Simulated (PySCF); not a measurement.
# [Ra(H2O)2]2+: forces at shaken geometries

How stiff is [Ra(H2O)2]2+? Its atoms are displaced at random by several amounts. It is a constructed species; whether it can be made isn't addressed.

Program: PySCF 2.14.0. Level of theory: BP86, Ra CRENBL with ECP78, O def2-SVP, H def2-SVP; scalar-relativistic core potentials, no spin–orbit coupling. These are calculated values, not measurements.

3 further runs of the same task are left out: 2 for a known fault of the program, 1 that didn't finish.

### 1 Where the work starts

7 atoms, charge 2, spin multiplicity 1.

Bond lengths: Ra1–O2 2.743 Å, Ra1–O5 2.743 Å, O2–H3 0.984 Å, O2–H4 0.984 Å, O5–H6 0.984 Å, O5–H7 0.984 Å. Angles: O2–Ra1–O5 180.0°, Ra1–O2–H3 128.8°, Ra1–O2–H4 128.8°, H3–O2–H4 102.4°, Ra1–O5–H6 128.8°, Ra1–O5–H7 128.8°, H6–O5–H7 102.4°.

Geometry (Å):

```xyz
7

Ra    0.0000    0.0000    0.0000
O     0.0000    0.0000    2.7432
H     0.5421    0.5421    3.3596
H    -0.5421   -0.5421    3.3596
O     0.0000    0.0000   -2.7432
H     0.5421   -0.5421   -3.3596
H    -0.5421    0.5421   -3.3596
```

Formal oxidation states: Ra +2. An earlier session relaxed this geometry at BP86, Ra CRENBL with ECP78, O def2-SVP, H def2-SVP (singlet, point group D2d).

Its energy there is -176.396432 Eh.

### 2 Atoms moved at random, σ = 0.03 Å

Input file run.py (the lines that set the calculation):

```python
mol = gto.M(atom='''
Ra     0.00594    -0.05158     0.01585
O     -0.00703    -0.00287     2.72817
H      0.53723     0.55979     3.34397
H     -0.54216    -0.53065     3.37191
O      0.00490     0.01948    -2.74159
H      0.54470    -0.51839    -3.38120
H     -0.54358     0.52422    -3.33710''',
    basis={'Ra': 'CRENBL', 'O': 'def2-SVP', 'H': 'def2-SVP'},
    ecp={'Ra': 'CRENBL'},
    charge=2, spin=0)
mf = dft.RKS(mol, xc='B88,P86')
mf.grids.atom_grid = (50, 194)
mf = mf.density_fit()  # fitting sets: Ra AutoAux, O def2-universal-JKFIT, H def2-universal-JKFIT
mf.conv_tol = 1e-08; mf.max_cycle = 55
mf.kernel(dm0)  # dm0: the density of the relaxed state
```

On the command line:

```
> OMP_NUM_THREADS=2 python run.py
```

Log:

```text
init E= -176.395687728455
  HOMO = -0.600891855095965  LUMO = -0.38378910094497  gap/eV = 5.90767
cycle= 1 E= -176.395098968378  delta_E= 0.000589  |g|= 0.0259  |ddm|= 0.112
  HOMO = -0.605190451956093  LUMO = -0.383642764043483  gap/eV = 6.02862
cycle= 2 E= -176.395034097256  delta_E= 6.49e-05  |g|= 0.0324  |ddm|= 0.0706
  HOMO = -0.603793057009791  LUMO = -0.383673590388607  gap/eV = 5.98976
cycle= 3 E= -176.395215664316  delta_E= -0.000182  |g|= 0.00926  |ddm|= 0.0412
  HOMO = -0.604529601942708  LUMO = -0.383678438011067  gap/eV = 6.00967
cycle= 4 E= -176.395230955906  delta_E= -1.53e-05  |g|= 0.000649  |ddm|= 0.00893
  HOMO = -0.604485645493305  LUMO = -0.383680978150515  gap/eV = 6.00840
cycle= 5 E= -176.395231055272  delta_E= -9.94e-08  |g|= 0.000197  |ddm|= 0.000907
  HOMO = -0.604451758771294  LUMO = -0.383679865618614  gap/eV = 6.00751
cycle= 6 E= -176.395231056253  delta_E= -9.81e-10  |g|= 9.43e-05  |ddm|= 0.000329
  HOMO = -0.604480456581327  LUMO = -0.383680712279379  gap/eV = 6.00827
Extra cycle  E= -176.395231058351  delta_E= -2.1e-09  |g|= 0.000172  |ddm|= 0.00031
converged SCF energy = -176.395231058351
```

Run time: 2.1 s. Hardware: 2 threads of Arm Neoverse V1, shared host.

It gives: E = -176.395231 Eh (+0.033 eV from the relaxed state), HOMO -16.45 eV, LUMO -10.44 eV, Mulliken charge on Ra1 +1.66 e, largest force component 1.118 eV/Å. 

```csv
atom,Fx,Fy,Fz (eV/Å)
Ra1,0.004,-0.007,-0.149
O2,0.169,0.185,0.664
H3,-0.251,-0.259,-0.355
H4,0.086,0.085,-0.203
O5,1.113,-1.118,0.526
H6,-0.193,0.227,0.390
H7,-0.926,0.888,-0.873
```

### 3 Atoms moved at random, σ = 0.03 Å

Input file run.py (the lines that set the calculation):

```python
mol = gto.M(atom='''
Ra     0.00976     0.01965     0.02176
O     -0.01222     0.03960     2.69597
H      0.55056     0.53195     3.35915
H     -0.52967    -0.53581     3.41124
O      0.02419     0.00366    -2.75840
H      0.48662    -0.56992    -3.34168
H     -0.52924     0.51087    -3.38804''',
    basis={'Ra': 'CRENBL', 'O': 'def2-SVP', 'H': 'def2-SVP'},
    ecp={'Ra': 'CRENBL'},
    charge=2, spin=0)
mf = dft.RKS(mol, xc='B88,P86')
mf.grids.atom_grid = (50, 194)
mf = mf.density_fit()  # fitting sets: Ra AutoAux, O def2-universal-JKFIT, H def2-universal-JKFIT
mf.conv_tol = 1e-08; mf.max_cycle = 55
mf.kernel(dm0)  # dm0: the density of the relaxed state
```

On the command line:

```
> OMP_NUM_THREADS=2 python run.py
```

Log:

```text
init E= -176.362440172196
  HOMO = -0.596909759825795  LUMO = -0.388046081638116  gap/eV = 5.68347
cycle= 1 E= -176.388179229161  delta_E= -0.0257  |g|= 0.0813  |ddm|= 0.31
  HOMO = -0.589547006680274  LUMO = -0.382930205192196  gap/eV = 5.62233
cycle= 2 E= -176.385874144253  delta_E= 0.00231  |g|= 0.14  |ddm|= 0.274
  HOMO = -0.603259469640136  LUMO = -0.383202964474066  gap/eV = 5.98804
cycle= 3 E= -176.389493473586  delta_E= -0.00362  |g|= 0.0164  |ddm|= 0.152
  HOMO = -0.602610569249355  LUMO = -0.383075040533758  gap/eV = 5.97387
cycle= 4 E= -176.389542889114  delta_E= -4.94e-05  |g|= 0.0023  |ddm|= 0.0161
  HOMO = -0.602904559796045  LUMO = -0.383113398640099  gap/eV = 5.98082
cycle= 5 E= -176.389543682024  delta_E= -7.93e-07  |g|= 0.00125  |ddm|= 0.00341
  HOMO = -0.602676629357309  LUMO = -0.383118580698888  gap/eV = 5.97448
cycle= 6 E= -176.389543949779  delta_E= -2.68e-07  |g|= 0.000163  |ddm|= 0.00173
  HOMO = -0.602695854057957  LUMO = -0.383117654183753  gap/eV = 5.97503
cycle= 7 E= -176.389543956088  delta_E= -6.31e-09  |g|= 1.74e-05  |ddm|= 0.000207
  HOMO = -0.602697702268518  LUMO = -0.383117309525733  gap/eV = 5.97509
Extra cycle  E= -176.389543956109  delta_E= -2.07e-11  |g|= 1.57e-05  |ddm|= 5.28e-05
converged SCF energy = -176.389543956109
```

Wall time 2.2 s (2 threads of Arm Neoverse V1, shared host).

Read off: E = -176.389544 Eh (+0.187 eV from the relaxed state), HOMO -16.40 eV, LUMO -10.43 eV, Mulliken charge on Ra1 +1.66 e, largest force component 2.806 eV/Å. 

```csv
atom,Fx,Fy,Fz (eV/Å)
Ra1,-0.003,0.024,-0.320
O2,-0.783,-1.133,2.806
H3,-0.122,-0.006,-0.656
H4,0.920,1.133,-1.923
O5,-1.159,1.261,1.456
H6,1.295,-1.499,-1.361
H7,-0.148,0.221,-0.001
```

### 4 Atoms moved at random, σ = 0.15 Å

Input file run.py (the lines that set the calculation):

```python
mol = gto.M(atom='''
Ra     0.05218     0.16786    -0.11195
O      0.03361     0.04982     2.68096
H      0.58847     0.27472     3.17603
H     -0.38796    -0.59461     3.57483
O     -0.28219     0.17096    -2.49970
H      0.48133    -0.58453    -3.51301
H     -0.48545     0.51577    -3.30716''',
    basis={'Ra': 'CRENBL', 'O': 'def2-SVP', 'H': 'def2-SVP'},
    ecp={'Ra': 'CRENBL'},
    charge=2, spin=0)
mf = dft.RKS(mol, xc='B88,P86')
mf.grids.atom_grid = (50, 194)
mf = mf.density_fit()  # fitting sets: Ra AutoAux, O def2-universal-JKFIT, H def2-universal-JKFIT
mf.conv_tol = 1e-08; mf.max_cycle = 55
mf.kernel(dm0)  # dm0: the density of the relaxed state
```

On the command line:

```
> OMP_NUM_THREADS=2 python run.py
```

Log:

```text
init E= -175.861314730688
  HOMO = -0.68874170899705  LUMO = -0.615865472374523  gap/eV = 1.98306
cycle= 1 E= -176.13864822893  delta_E= -0.277  |g|= 0.543  |ddm|= 1.35
  HOMO = -0.493230894092832  LUMO = -0.399976486739856  gap/eV = 2.53758
cycle= 2 E= -175.820484167834  delta_E= 0.318  |g|= 1.31  |ddm|= 1.78
  HOMO = -0.586199286093986  LUMO = -0.455010989017978  gap/eV = 3.56982
cycle= 3 E= -176.18758238443  delta_E= -0.367  |g|= 0.205  |ddm|= 1.33
  HOMO = -0.602326571204802  LUMO = -0.466448706469791  gap/eV = 3.69743
cycle= 4 E= -176.19715961439  delta_E= -0.00958  |g|= 0.0708  |ddm|= 0.235
  HOMO = -0.589481767152151  LUMO = -0.469063450161553  gap/eV = 3.27675
cycle= 5 E= -176.197989828842  delta_E= -0.00083  |g|= 0.0247  |ddm|= 0.095
  HOMO = -0.592987910134603  LUMO = -0.468318187874686  gap/eV = 3.39244
cycle= 6 E= -176.198111190602  delta_E= -0.000121  |g|= 0.00306  |ddm|= 0.0265
  HOMO = -0.592951191033055  LUMO = -0.468520995776956  gap/eV = 3.38592
cycle= 7 E= -176.198113288066  delta_E= -2.1e-06  |g|= 0.000874  |ddm|= 0.00518
  HOMO = -0.592950626995083  LUMO = -0.468583578662656  gap/eV = 3.38420
cycle= 8 E= -176.198113479683  delta_E= -1.92e-07  |g|= 0.000123  |ddm|= 0.00108
  HOMO = -0.592953634424799  LUMO = -0.46858678873966  gap/eV = 3.38419
cycle= 9 E= -176.198113483931  delta_E= -4.25e-09  |g|= 1.41e-05  |ddm|= 0.000357
  HOMO = -0.592957559846454  LUMO = -0.468586724860749  gap/eV = 3.38430
Extra cycle  E= -176.198113483758  delta_E= 1.73e-10  |g|= 3.16e-05  |ddm|= 4.92e-05
converged SCF energy = -176.198113483758
```

It took 2.4 s on 2 threads of Arm Neoverse V1, shared host.

Read off: E = -176.198113 Eh (+5.397 eV from the relaxed state), HOMO -16.14 eV, LUMO -12.75 eV, Mulliken charge on Ra1 +1.65 e, largest force component 16.138 eV/Å. 

```csv
atom,Fx,Fy,Fz (eV/Å)
Ra1,0.110,0.023,2.189
O2,-16.138,-9.162,-8.437
H3,15.590,7.121,12.320
H4,0.622,2.034,-3.974
O5,4.245,-4.897,-1.560
H6,-1.955,1.668,3.702
H7,-2.474,3.214,-4.239
```

### 5 The displacements side by side

| σ (Å) | energy rise (eV) | harmonic estimate −½ F·u (eV) | largest force component (eV/Å) |
| --- | --- | --- | --- |
| 0.03 | 0.033 | 0.033 | 1.12 |
| 0.03 | 0.187 | 0.182 | 2.81 |
| 0.15 | 5.397 | 4.200 | 16.14 |

Every displacement raises the energy. For a harmonic well the rise equals −½ F·u; the two differ by at most 22 % here (a move with σ = 0.15 Å), from anharmonicity, the grid and the small forces left at the relaxed point. The bases are small and lack diffuse functions. Spin–orbit coupling is left out.
